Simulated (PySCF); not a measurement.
# C2H8BClS: core binding energies at several levels of theory, part 4 of 4

PySCF 2.14.0. Atoms count from 0. Earlier steps stand in the parts before.

### Step 10. Core holes by ΔSCF: SCAN, non-relativistic

The job: settings as JSON, then the geometry in Å.

```
{"job": {"kind": "xps", "x2c": false}, "charge": 0, "multiplicity": 1}
C     -1.487544    -1.065302    -1.205969
S     -0.641864    -0.065063     0.027473
C     -1.124411     1.587345    -0.494643
B      1.251609    -0.181380    -0.504669
Cl     1.375543     0.282804    -2.289869
H     -2.570380    -0.899922    -1.133285
H     -1.098199    -0.806525    -2.201009
H     -1.254148    -2.113315    -0.976203
H     -2.216109     1.687887    -0.435327
H     -0.647076     2.290096     0.200791
H     -0.750604     1.761385    -1.513821
H      1.506877    -1.349431    -0.286989
H      1.778285     0.618484     0.243707
```

With the program's defaults for keys left out, this is: delta-SCF UKS SCAN, pcX-2 on the ionised atom, pcseg-1 elsewhere, non-relativistic.

The program printed:

```text
ground state, core basis on atom 0 (C), 149 functions
  cycle   1  E = -964.22434166  |g| = 3.95e-01
  cycle   2  E = -964.20723846  |g| = 4.78e-01
  cycle   3  E = -964.27174450  |g| = 6.26e-02
  cycle   4  E = -964.27284448  |g| = 2.01e-02
  cycle   5  E = -964.27295451  |g| = 7.91e-03
  cycle   6  E = -964.27297510  |g| = 2.06e-03
  cycle   7  E = -964.27297495  |g| = 5.30e-04
  cycle   8  E = -964.27297288  |g| = 1.78e-04
  E(ground) = -964.29758442 Eh
hole in C 1s of atom 0
  cycle   1  E = -952.97423778  |g| = 1.50e+00
  cycle   2  E = -950.73936745  |g| = 2.36e+00
  cycle   3  E = -953.28984629  |g| = 6.14e-01
  cycle   4  E = -953.49335367  |g| = 2.99e-01
  cycle   5  E = -953.54158651  |g| = 9.88e-02
  cycle   6  E = -953.54597993  |g| = 2.22e-02
  cycle   7  E = -953.54626177  |g| = 8.22e-03
  cycle   8  E = -953.54630515  |g| = 3.98e-03
  cycle   9  E = -953.54631592  |g| = 1.72e-03
  cycle  10  E = -953.54632119  |g| = 6.85e-04
  cycle  11  E = -953.54632048  |g| = 2.47e-04
  E(ion) = -953.57143862 Eh   <S^2> = 0.7745   hole on atom = 1.000   binding energy = 291.873 eV
ground state, core basis on atom 1 (S), 160 functions
  cycle   1  E = -964.30791257  |g| = 4.91e-02
  cycle   2  E = -964.30764931  |g| = 5.15e-02
  cycle   3  E = -964.30820002  |g| = 1.04e-02
  cycle   4  E = -964.30822805  |g| = 2.56e-03
  cycle   5  E = -964.30823224  |g| = 1.21e-03
  cycle   6  E = -964.30823201  |g| = 1.15e-04
  E(ground) = -964.31941870 Eh
hole in S 1s of atom 1
  cycle   1  E = -872.29874765  |g| = 5.04e+00
  cycle   2  E = -868.89528967  |g| = 3.28e+00
  cycle   3  E = -865.78070580  |g| = 2.94e+00
  cycle   4  E = -873.42131315  |g| = 3.72e-01
  cycle   5  E = -873.35739856  |g| = 4.96e-01
  cycle   6  E = -873.50431209  |g| = 3.42e-02
  cycle   7  E = -873.50460373  |g| = 2.85e-02
  cycle   8  E = -873.50501919  |g| = 5.24e-03
  cycle   9  E = -873.50503189  |g| = 1.17e-03
  cycle  10  E = -873.50503426  |g| = 4.38e-04
  E(ion) = -873.50750687 Eh   <S^2> = 0.7519   hole on atom = 1.000   binding energy = 2471.118 eV
hole in S 2p of atom 1
  cycle   1  E = -957.56590232  |g| = 1.53e+00
  cycle   2  E = -954.41767092  |g| = 2.56e+00
  cycle   3  E = -957.64517472  |g| = 7.24e-01
  cycle   4  E = -958.00062258  |g| = 1.31e-01
  cycle   5  E = -958.00498618  |g| = 7.88e-02
  cycle   6  E = -958.00800081  |g| = 2.00e-02
  cycle   7  E = -958.00819002  |g| = 8.79e-03
  cycle   8  E = -958.00823467  |g| = 2.15e-03
  cycle   9  E = -958.00823762  |g| = 1.15e-03
  cycle  10  E = -958.00823990  |g| = 6.64e-04
  cycle  11  E = -958.00823861  |g| = 2.42e-04
  E(ion) = -958.02586243 Eh   <S^2> = 0.7537   hole on atom = 1.001   binding energy = 171.256 eV
  2p3/2 = 171.020 eV   2p1/2 = 172.249 eV
ground state, core basis on atom 3 (B), 149 functions
  cycle   1  E = -964.26613964  |g| = 4.95e-02
  cycle   2  E = -964.26559532  |g| = 5.65e-02
  cycle   3  E = -964.26649743  |g| = 1.18e-02
  cycle   4  E = -964.26653759  |g| = 2.31e-03
  cycle   5  E = -964.26654255  |g| = 4.73e-04
  E(ground) = -964.29278756 Eh
hole in B 1s of atom 3
  cycle   1  E = -956.66253153  |g| = 1.17e+00
  cycle   2  E = -955.54406195  |g| = 1.81e+00
  cycle   3  E = -957.01962914  |g| = 3.44e-01
  cycle   4  E = -957.07642332  |g| = 1.51e-01
  cycle   5  E = -957.08913750  |g| = 3.72e-02
  cycle   6  E = -957.08980495  |g| = 1.53e-02
  cycle   7  E = -957.08994132  |g| = 6.32e-03
  cycle   8  E = -957.08997302  |g| = 2.65e-03
  cycle   9  E = -957.08997998  |g| = 1.45e-03
  cycle  10  E = -957.08998213  |g| = 6.03e-04
  cycle  11  E = -957.08998244  |g| = 2.30e-04
  E(ion) = -957.11437532 Eh   <S^2> = 0.7807   hole on atom = 1.000   binding energy = 195.335 eV
ground state, core basis on atom 4 (Cl), 160 functions
  cycle   1  E = -964.29647326  |g| = 3.31e-02
  cycle   2  E = -964.29645713  |g| = 2.20e-02
  cycle   3  E = -964.29655765  |g| = 1.30e-02
  cycle   4  E = -964.29660346  |g| = 2.41e-03
  cycle   5  E = -964.29660252  |g| = 4.82e-04
  E(ground) = -964.30304556 Eh
hole in Cl 1s of atom 4
  cycle   1  E = -859.52142009  |g| = 5.42e+00
  cycle   2  E = -860.07464160  |g| = 2.10e+00
  cycle   3  E = -860.55755676  |g| = 6.46e-01
  cycle   4  E = -860.72130189  |g| = 2.20e-01
  cycle   5  E = -860.74557663  |g| = 8.82e-02
  cycle   6  E = -860.74968223  |g| = 2.04e-02
  cycle   7  E = -860.74984566  |g| = 9.20e-03
  cycle   8  E = -860.74988677  |g| = 2.15e-03
  cycle   9  E = -860.74989003  |g| = 6.91e-04
  cycle  10  E = -860.74988947  |g| = 2.26e-04
  E(ion) = -860.76736317 Eh   <S^2> = 0.7522   hole on atom = 1.000   binding energy = 2817.349 eV
hole in Cl 2p of atom 4
  cycle   1  E = -956.27755742  |g| = 1.70e+00
  cycle   2  E = -956.33536564  |g| = 1.21e+00
  cycle   3  E = -956.70935617  |g| = 2.14e-01
  cycle   4  E = -956.72823288  |g| = 1.21e-01
  cycle   5  E = -956.73669319  |g| = 3.24e-02
  cycle   6  E = -956.73722801  |g| = 7.85e-03
  cycle   7  E = -956.73725939  |g| = 2.96e-03
  cycle   8  E = -956.73726359  |g| = 5.62e-04
  cycle   9  E = -956.73726305  |g| = 2.55e-04
  E(ion) = -956.75521084 Eh   <S^2> = 0.7515   hole on atom = 1.001   binding energy = 205.387 eV
  2p3/2 = 204.808 eV   2p1/2 = 206.434 eV
```

Wall time 29 s (1 thread of Arm Neoverse V2, shared host); peak memory 0.55 GiB.

Binding energies by hole, beside the orbital energy of the ground state; the difference holds orbital relaxation and, for a density functional, its self-interaction error:

| hole | stands for | environment | ΔSCF (eV; 2p as the shell's mean) | −ε (eV) | ⟨S²⟩ |
| --- | --- | --- | --- | --- | --- |
| C1s on C0 | C0, C2 | methyl carbon bonded to S | 291.87 | 275.1 | 0.774 |
| S1s on S1 | S1 | sulfur bonded to 2 C, B | 2471.12 | 2409.3 | 0.752 |
| S2p on S1 | S1 | sulfur bonded to 2 C, B | 171.43 | 159.9 | 0.754 |
| B1s on B3 | B3 | boron bonded to Cl, S, 2 H | 195.33 | 180.0 | 0.781 |
| Cl1s on Cl4 | Cl4 | chlorine bonded to B | 2817.35 | 2752.5 | 0.752 |
| Cl2p on Cl4 | Cl4 | chlorine bonded to B | 205.35 | 192.2 | 0.752 |

Each hole run stands for the others of its class of like atoms.

With the spin-orbit splitting: S1 2p3/2 171.02, 2p1/2 172.25 eV; Cl4 2p3/2 204.81, 2p1/2 206.43 eV. The table gives each 2p level as the mean over the whole 2p shell (two parts 2p3/2, one part 2p1/2), which differs a little from the single hole in the log.

### Step 11. Summary of results

This closing draws on all 4 parts.

```
                                           quantity                 value
                                        point group                    Cs
               rotational constants (main isotopes)  4.39, 1.93, 1.81 GHz
                   C1s binding energies, SCAN/pcX-2          C0 291.97 eV
                   S1s binding energies, SCAN/pcX-2         S1 2478.84 eV
                   S2p binding energies, SCAN/pcX-2          S1 171.40 eV
                   B1s binding energies, SCAN/pcX-2          B3 195.38 eV
                  Cl1s binding energies, SCAN/pcX-2        Cl4 2827.39 eV
                  Cl2p binding energies, SCAN/pcX-2         Cl4 205.36 eV
                  C1s binding energies, B3LYP/pcX-2          C0 292.05 eV
                  S1s binding energies, B3LYP/pcX-2         S1 2476.72 eV
                  S2p binding energies, B3LYP/pcX-2          S1 171.06 eV
                  B1s binding energies, B3LYP/pcX-2          B3 195.55 eV
                 Cl1s binding energies, B3LYP/pcX-2        Cl4 2824.94 eV
                 Cl2p binding energies, B3LYP/pcX-2         Cl4 204.93 eV
                   C1s binding energies, PBE0/pcX-2          C0 291.54 eV
                   S1s binding energies, PBE0/pcX-2         S1 2476.16 eV
                   S2p binding energies, PBE0/pcX-2          S1 170.94 eV
                   B1s binding energies, PBE0/pcX-2          B3 194.92 eV
                  Cl1s binding energies, PBE0/pcX-2        Cl4 2824.34 eV
                  Cl2p binding energies, PBE0/pcX-2         Cl4 204.75 eV
                    C1s binding energies, PBE/pcX-2          C0 291.06 eV
                    S1s binding energies, PBE/pcX-2         S1 2474.74 eV
                    S2p binding energies, PBE/pcX-2          S1 170.47 eV
                    B1s binding energies, PBE/pcX-2          B3 194.49 eV
                   Cl1s binding energies, PBE/pcX-2        Cl4 2822.91 eV
                   Cl2p binding energies, PBE/pcX-2         Cl4 204.34 eV
                     C1s binding energies, HF/pcX-2          C0 291.99 eV
                     S1s binding energies, HF/pcX-2         S1 2479.73 eV
                     S2p binding energies, HF/pcX-2          S1 170.82 eV
                     B1s binding energies, HF/pcX-2          B3 195.36 eV
                    Cl1s binding energies, HF/pcX-2        Cl4 2828.26 eV
                    Cl2p binding energies, HF/pcX-2         Cl4 204.72 eV
                   C1s binding energies, SCAN/pcX-1          C0 291.98 eV
                   S1s binding energies, SCAN/pcX-1         S1 2478.90 eV
                   S2p binding energies, SCAN/pcX-1          S1 171.59 eV
                   B1s binding energies, SCAN/pcX-1          B3 195.37 eV
                  Cl1s binding energies, SCAN/pcX-1        Cl4 2827.42 eV
                  Cl2p binding energies, SCAN/pcX-1         Cl4 205.47 eV
               C1s binding energies, SCAN/def2-TZVP          C0 292.37 eV
               S1s binding energies, SCAN/def2-TZVP         S1 2482.94 eV
               S2p binding energies, SCAN/def2-TZVP          S1 171.80 eV
               B1s binding energies, SCAN/def2-TZVP          B3 195.73 eV
              Cl1s binding energies, SCAN/def2-TZVP        Cl4 2831.54 eV
              Cl2p binding energies, SCAN/def2-TZVP         Cl4 205.90 eV
 C1s binding energies, SCAN/pcX-2, non-relativistic          C0 291.87 eV
 S1s binding energies, SCAN/pcX-2, non-relativistic         S1 2471.12 eV
 S2p binding energies, SCAN/pcX-2, non-relativistic          S1 171.43 eV
 B1s binding energies, SCAN/pcX-2, non-relativistic          B3 195.33 eV
Cl1s binding energies, SCAN/pcX-2, non-relativistic        Cl4 2817.35 eV
Cl2p binding energies, SCAN/pcX-2, non-relativistic         Cl4 205.35 eV
```

Single values in the summary come from the first run of each kind that ended normally (SCAN/pcX-2), which need not be the best level. Over 7 steps the energy fell by 0.193 eV; of the close pairs, S1–B3 changed most, 2.043 to 1.970 Å.
